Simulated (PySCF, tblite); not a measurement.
**C5H6BrFO: geometry, infrared bands and NMR shifts**

Aim: predict the infrared bands and NMR shifts of C5H6BrFO (`C=C[C@@H]1OC[C@@]1(F)Br`).

Programs: tblite 0.8.0 and PySCF 2.14.0, with density-fitted response routines of our own. Each step states its level of theory. These are calculated values for one molecule in the gas phase, unless marked as measured. Atoms are numbered from 0 throughout.

**1. The starting structure**

14 atoms, charge 0, multiplicity 1; geometry from: force field or distance geometry start.

Bonds of the start (Å): C0–C1 1.33, C1–C2 1.44, C2–O3 1.43, O3–C4 1.39, C4–C5 1.52, C5–F6 1.37, C5–Br7 1.92, C5–C2 1.51, C0–H8 1.07, C0–H9 1.08, C1–H10 1.09, C2–H11 1.11, C4–H12 1.10, C4–H13 1.09.

**2. Optimising the geometry with GFN2-xTB**

The job: settings as JSON, then the geometry in Å.

```
{"job": {"kind": "relax", "xc": "GFN2-xTB", "basis": "xTB"}, "charge": 0, "multiplicity": 1}
C      2.224300     0.070300    -0.028200
C      1.248400    -0.405000     0.741900
C     -0.139900    -0.490000     0.351300
O     -0.368300    -0.846300    -1.009500
C     -1.605200    -0.227700    -0.849600
C     -0.883100     0.782500     0.026800
F     -0.092400     1.695100    -0.627400
Br    -2.061100     1.454800     1.380000
H      3.257300     0.133800     0.254900
H      1.931800     0.425700    -1.010200
H      1.535100    -0.763000     1.734300
H     -0.735600    -1.164100     1.004300
H     -2.059800     0.186200    -1.756600
H     -2.252400    -0.852800    -0.234100
```

Run with:

```
> OMP_NUM_THREADS=1 python probes_run.py task.json out
```

This one command runs all jobs of the session in turn.

What it wrote:

```text
step      E/eV     max force
  0    -722.44275    2.729
  1    -722.66683    1.094
  2    -722.79865    0.966
  3    -722.91159    1.190
  4    -722.96748    0.642
  5    -723.01560    0.672
  6    -723.05746    0.576
  7    -723.09842    0.458
  8    -723.12561    0.343
  9    -723.14353    0.358
 10    -723.15869    0.355
 11    -723.17670    0.422
 12    -723.19508    0.313
 13    -723.20905    0.287
 14    -723.22014    0.279
 15    -723.23077    0.259
 16    -723.23943    0.236
 17    -723.24524    0.214
 18    -723.24933    0.158
 19    -723.25317    0.192
 20    -723.25740    0.222
 21    -723.26166    0.196
 22    -723.26580    0.229
 23    -723.27039    0.205
 24    -723.27602    0.232
 25    -723.28279    0.245
 26    -723.29034    0.233
 27    -723.29765    0.252
 28    -723.30363    0.193
 29    -723.30813    0.193
 30    -723.31098    0.277
 31    -723.31483    0.189
 32    -723.31951    0.154
 33    -723.32412    0.172
 34    -723.33006    0.220
 35    -723.33570    0.213
 36    -723.34201    0.228
 37    -723.34617    0.160
 38    -723.34825    0.118
 39    -723.34938    0.135
 40    -723.35054    0.083
 41    -723.35168    0.088
 42    -723.35252    0.049
 43    -723.35298    0.047
 44    -723.35341    0.055
 45    -723.35394    0.071
 46    -723.35466    0.076
 47    -723.35536    0.056
 48    -723.35587    0.058
 49    -723.35626    0.053
 50    -723.35670    0.062
 51    -723.35722    0.064
 52    -723.35781    0.054
 53    -723.35838    0.062
 54    -723.35891    0.058
 55    -723.35950    0.066
 56    -723.36027    0.069
 57    -723.36127    0.063
 58    -723.36255    0.104
 59    -723.36376    0.096
 60    -723.36501    0.099
 61    -723.36584    0.103
 62    -723.36688    0.101
 63    -723.36798    0.103
 64    -723.36962    0.097
 65    -723.37094    0.096
 66    -723.37217    0.106
 67    -723.37318    0.122
 68    -723.37523    0.137
 69    -723.37949    0.114
 70    -723.38241    0.146
 71    -723.38429    0.118
 72    -723.38609    0.141
 73    -723.38825    0.136
 74    -723.39038    0.164
 75    -723.39344    0.109
 76    -723.39577    0.119
 77    -723.39692    0.142
 78    -723.39822    0.128
 79    -723.39950    0.121
 80    -723.40045    0.080
 81    -723.40038    0.147
 82    -723.40134    0.050
 83    -723.40154    0.042
 84    -723.40195    0.039
 85    -723.40213    0.031
 86    -723.40234    0.035
 87    -723.40247    0.034
 88    -723.40257    0.031
 89    -723.40268    0.026
 90    -723.40282    0.035
 91    -723.40299    0.034
 92    -723.40315    0.033
 93    -723.40325    0.026
 94    -723.40331    0.020
 95    -723.40337    0.018
 96    -723.40341    0.013
 97    -723.40343    0.011
 98    -723.40344    0.011
 99    -723.40345    0.008
```

The steps of the relaxation: (not every step is listed)

| step | energy from step 0 (eV) | largest force (eV/Å) |
| --- | --- | --- |
| 0 | 0.0000 | 2.7288 |
| 1 | -0.2241 | 1.0938 |
| 2 | -0.3559 | 0.9660 |
| 3 | -0.4688 | 1.1902 |
| 4 | -0.5247 | 0.6419 |
| 5 | -0.5728 | 0.6720 |
| 6 | -0.6147 | 0.5762 |
| 7 | -0.6557 | 0.4576 |
| 8 | -0.6829 | 0.3427 |
| 16 | -0.7967 | 0.2362 |
| 24 | -0.8333 | 0.2325 |
| 32 | -0.8768 | 0.1539 |
| 40 | -0.9078 | 0.0831 |
| 48 | -0.9131 | 0.0577 |
| 56 | -0.9175 | 0.0695 |
| 64 | -0.9269 | 0.0969 |
| 72 | -0.9433 | 0.1412 |
| 80 | -0.9577 | 0.0796 |
| 88 | -0.9598 | 0.0310 |
| 94 | -0.9606 | 0.0197 |
| 95 | -0.9606 | 0.0184 |
| 96 | -0.9607 | 0.0132 |
| 97 | -0.9607 | 0.0110 |
| 98 | -0.9607 | 0.0108 |
| 99 | -0.9607 | 0.0078 |

Close pairs (by a distance rule), those that changed most:

| bond | before (Å) | after (Å) | change (Å) |
| --- | --- | --- | --- |
| C1–C2 | 1.445 | 1.496 | +0.051 |
| C5–Br7 | 1.916 | 1.950 | +0.034 |
| C2–C5 | 1.509 | 1.542 | +0.033 |
| O3–C4 | 1.392 | 1.424 | +0.032 |
| C5–F6 | 1.373 | 1.354 | -0.020 |
| C2–H11 | 1.112 | 1.097 | -0.014 |
| C0–C1 | 1.331 | 1.319 | -0.012 |
| C1–H10 | 1.093 | 1.081 | -0.012 |

The next job starts from the end point, and lists it.

**3. Infrared spectrum with GFN2-xTB**

The job: settings as JSON, then the geometry in Å.

```
{"job": {"kind": "ir", "xc": "GFN2-xTB", "basis": "xTB"}, "charge": 0, "multiplicity": 1}
C      2.177166    -0.299388    -0.332955
C      1.319913    -0.130401     0.654648
C     -0.123296    -0.514840     0.567443
O     -0.537317    -1.082697    -0.682170
C     -1.414769    -0.001618    -0.981558
C     -1.090105     0.665913     0.348519
F     -0.516603     1.888170     0.252801
Br    -2.561114     0.830663     1.617429
H      3.208583    -0.009102    -0.243200
H      1.868909    -0.753657    -1.259445
H      1.599596     0.320228     1.596749
H     -0.401712    -1.163875     1.407208
H     -1.082449     0.579265    -1.847548
H     -2.447478    -0.329134    -1.120088
```

What it wrote:

```text
mode    cm-1     km/mol
  1      54.0      4.07
  2      64.3      0.32
  3     169.1      4.01
  4     195.2      1.58
  5     255.9      1.38
  6     268.9      3.43
  7     291.9     14.86
  8     430.9     14.79
  9     487.0      0.99
 10     575.0      6.16
 11     640.1     11.09
 12     793.8     28.31
 13     876.1     15.04
 14     908.9     22.97
 15     958.5     18.61
 16     976.4     15.60
 17    1012.1     27.64
 18    1017.8     14.29
 19    1066.2     60.68
 20    1080.9     10.88
 21    1102.9      4.62
 22    1123.2     38.48
 23    1179.4     56.79
 24    1185.6     40.64
 25    1259.8     17.17
 26    1268.3      1.88
 27    1274.5      2.58
 28    1386.5      0.30
 29    1450.7      8.64
 30    1709.8      2.04
 31    2900.9     26.29
 32    2944.8     13.47
 33    2970.3     16.96
 34    3072.7     16.27
 35    3114.6      4.81
 36    3148.3     20.26
```

The strongest bands and the atoms that carry them (share of the mass-weighted mode):

| cm⁻¹ | km/mol | atoms |
| --- | --- | --- |
| 794 | 28.3 | C5 38 %, F6 11 % |
| 909 | 23.0 | H8 52 %, C0 15 % |
| 1012 | 27.6 | H9 21 %, H10 18 % |
| 1066 | 60.7 | O3 39 %, C4 36 % |
| 1123 | 38.5 | C2 23 %, H11 21 %, H13 14 % |
| 1179 | 56.8 | C5 37 %, C2 20 %, H11 17 % |
| 1186 | 40.6 | H11 49 %, C5 19 %, C2 13 % |
| 2901 | 26.3 | H11 93 % |

**4. Nuclear shieldings: PBE0/pcSseg-1**

Settings changed since step 3:

```diff
@@ -1,2 +1,2 @@
-{"job": {"kind": "ir", "xc": "GFN2-xTB", "basis": "xTB"}, "charge": 0, "multiplicity": 1}
+{"job": {"kind": "nmr", "xc": "PBE0", "basis": "pcSseg-1"}, "charge": 0, "multiplicity": 1}
 C      2.177166    -0.299388    -0.332955
```

With the program's defaults for keys left out, this is: GIAO PBE0/pcSseg-1 NMR shielding, non-relativistic, gas phase.

What it wrote:

```text
coarse grid: 58544 points
cycle   1  E = -2942.1536142057  dE =  4.603e-02  |g| = 1.031e+00  |ddm| = 3.489e+00
cycle   2  E = -2941.9658651089  dE =  1.877e-01  |g| = 1.335e+00  |ddm| = 1.604e+00
cycle   3  E = -2942.2675405813  dE = -3.017e-01  |g| = 2.627e-01  |ddm| = 1.236e+00
cycle   4  E = -2942.2787288852  dE = -1.119e-02  |g| = 7.103e-02  |ddm| = 2.210e-01
cycle   5  E = -2942.2795664287  dE = -8.375e-04  |g| = 2.541e-02  |ddm| = 7.453e-02
cycle   6  E = -2942.2797113554  dE = -1.449e-04  |g| = 5.776e-03  |ddm| = 2.150e-02
cycle   7  E = -2942.2797186900  dE = -7.335e-06  |g| = 1.094e-03  |ddm| = 6.340e-03
final grid: 124160 points
cycle   8  E = -2942.2797762474  dE =  6.566e-08  |g| = 1.369e-03  |ddm| = 3.091e-03
cycle   9  E = -2942.2797758868  dE =  3.606e-07  |g| = 1.881e-03  |ddm| = 2.952e-03
cycle  10  E = -2942.2797766962  dE = -8.094e-07  |g| = 2.080e-04  |ddm| = 1.604e-03
cycle  11  E = -2942.2797767066  dE = -1.045e-08  |g| = 3.267e-05  |ddm| = 2.022e-04
cycle  12  E = -2942.2797767068  dE = -1.755e-10  |g| = 1.031e-05  |ddm| = 3.156e-05
converged SCF energy = -2942.2797767068

GIAO shielding tensors (ppm)
atom      isotropic    diamagn.    paramagn.     s11        s22        s33       span
  0 C       62.648     252.941    -190.293    -55.867     62.679    181.133    237.000
  1 C       47.227     256.274    -209.047    -71.663     61.402    151.942    223.605
  2 C       85.634     246.721    -161.087     68.470     74.969    113.462     44.993
  3 O      321.586     396.096     -74.510    261.362    331.488    371.908    110.546
  4 C       97.108     246.524    -149.416     74.178     82.427    134.720     60.542
  5 C       67.067     239.526    -172.459     40.814     55.391    104.996     64.182
  6 F      290.350     473.222    -182.871    246.140    275.026    349.885    103.745
  7 Br    1863.312    3122.162   -1258.850   1098.565   1568.217   2923.154   1824.589
  8 H       25.860      28.278      -2.419     22.794     25.337     29.447      6.653
  9 H       25.563      31.053      -5.490     21.986     24.041     30.664      8.678
 10 H       25.461      30.431      -4.970     22.892     25.283     28.207      5.315
 11 H       25.967      29.597      -3.630     23.554     26.719     27.628      4.074
 12 H       26.471      28.966      -2.494     23.168     26.157     30.089      6.921
 13 H       26.457      28.629      -2.172     22.878     27.188     29.305      6.427
```

Wall time 44 s (1 thread of Intel Xeon at 2.70GHz, shared host); peak memory 0.88 GiB.

Shifts follow as δ = σ(reference) − σ, with reference shieldings (ppm) from runs at the same level and on the same kind of geometry: ¹H TMS 31.72, ¹³C TMS 186.9, ¹⁹F CFCl3 170.9, ¹⁷O H2O 336.1, ⁷⁹Br HBr 2622. The references are single molecules in the gas phase, so shifts against H2O, NH3, PH3, H3PO4 or CFCl3 are not on the usual liquid scales and can be off by tens of ppm.

| atoms | environment | σ (ppm) | δ (ppm) | δ scaled to CDCl3 |
| --- | --- | --- | --- | --- |
| C1 | alkene CH | 47.2 | 139.7 | 134.4 |
| C0 | terminal =CH2 carbon | 62.6 | 124.3 | 119.4 |
| C5 | fully substituted sp3 carbon bonded to Br and F | 67.1 | 119.9 | 100.2 |
| C2 | allylic sp3 CH bonded to O | 85.6 | 101.3 | 96.9 |
| C4 | sp3 CH2 bonded to O | 97.1 | 89.8 | 85.7 |
| H10 | hydrogen on an alkene CH | 25.46 | 6.26 | 6.00 |
| H9 | hydrogen on a terminal =CH2 carbon | 25.56 | 6.15 | 5.91 |
| H8 | hydrogen on a terminal =CH2 carbon | 25.86 | 5.86 | 5.63 |
| H11 | hydrogen on an allylic sp3 CH bonded to O | 25.97 | 5.75 | 5.53 |
| H13 | hydrogen on an sp3 CH2 bonded to O | 26.46 | 5.26 | 5.06 |
| H12 | hydrogen on an sp3 CH2 bonded to O | 26.47 | 5.25 | 5.05 |
| O3 | ether oxygen | 321.6 | 14.5 | – |
| F6 | fluorine on an sp3 carbon | 290.4 | -119.4 | – |
| Br7 | bromine bonded to C | 1863 | 759 | – |

The scaled column applies a straight-line fit of computed shieldings to shifts measured in CDCl3, with any fitted terms for Cl, Br or S neighbours, and one for carbons that bear F (root-mean-square error 0.16 ppm for H, 1.9 ppm for C).

The run also stored atomic charges by several schemes (e):

| atoms | Mulliken | IAO | Hirshfeld | ESP fit |
| --- | --- | --- | --- | --- |
| C0 | -0.11 | -0.30 | -0.09 | -0.35 |
| C1 | -0.21 | -0.16 | -0.06 | -0.28 |
| C2 | 0.16 | 0.07 | 0.03 | 0.58 |
| O3 | -0.49 | -0.41 | -0.15 | -0.49 |
| C4 | 0.21 | -0.07 | -0.01 | 0.32 |
| C5 | 0.03 | 0.24 | 0.11 | -0.31 |
| F6 | -0.26 | -0.27 | -0.09 | -0.06 |
| Br7 | -0.10 | -0.05 | -0.05 | -0.04 |

Mayer bond orders: C0–C1 1.98, C1–C2 1.01, C2–O3 0.93, O3–C4 0.92, C4–C5 0.94, C5–F6 0.95, C5–Br7 0.99, C5–C2 0.88.

Ring of atoms C2, O3, C4, C5: NICS(0) -1.7, NICS(1) 0.4, NICS(1)zz 3.0 ppm (means of both faces).

**5. What came out**

| quantity | value |
| --- | --- |
| strongest single infrared mode (GFN2-xTB) | 1066 cm⁻¹, 61 km/mol |
| zero-point energy (GFN2-xTB) | 61.8 kcal/mol |
| ¹³C shifts against TMS (PBE0/pcSseg-1) | 139.7, 124.3, 119.9, 101.3, 89.8 ppm |
| ¹H shifts against TMS (PBE0/pcSseg-1) | 6.26, 6.15, 5.86, 5.75, 5.26, 5.25 ppm |
| ¹⁷O shifts against H2O (PBE0/pcSseg-1) | 14.5 ppm |
| ¹⁹F shifts against CFCl3 (PBE0/pcSseg-1) | -119.4 ppm |
| ⁷⁹Br shifts against HBr (PBE0/pcSseg-1) | 759 ppm |

In words: Relaxing lowered the energy by 0.961 eV in 99 steps; the close pair that moved most is C1–C2, from 1.445 to 1.496 Å. All 36 modes are real, so the xTB geometry is a minimum. The strongest single mode, at 1066 cm⁻¹, moves mainly O3 and C4. Unscaled tight-binding wavenumbers are off by several per cent, some by more. Its intensities can rank the bands wrongly. C5 stands next to heavy halogen, whose spin-orbit shielding this run leaves out, so the computed shift lies too far downfield, most of all for carbon beside Br or I. The most deshielded carbon is C1 (alkene CH), at 139.7 ppm: as expected for a trigonal carbon in a double bond. H10 (hydrogen on an alkene CH) lies farthest downfield among hydrogen, at 6.26 ppm; a vinylic proton, deshielded by the sp2 carbon and the C=C anisotropy. At PBE0/pcSseg-1: Shielding is most anisotropic at Br7 (span 1825 ppm, paramagnetic term -1259 ppm). Spin-orbit coupling is left out, which matters for shieldings and couplings at and beside the heavy atoms.
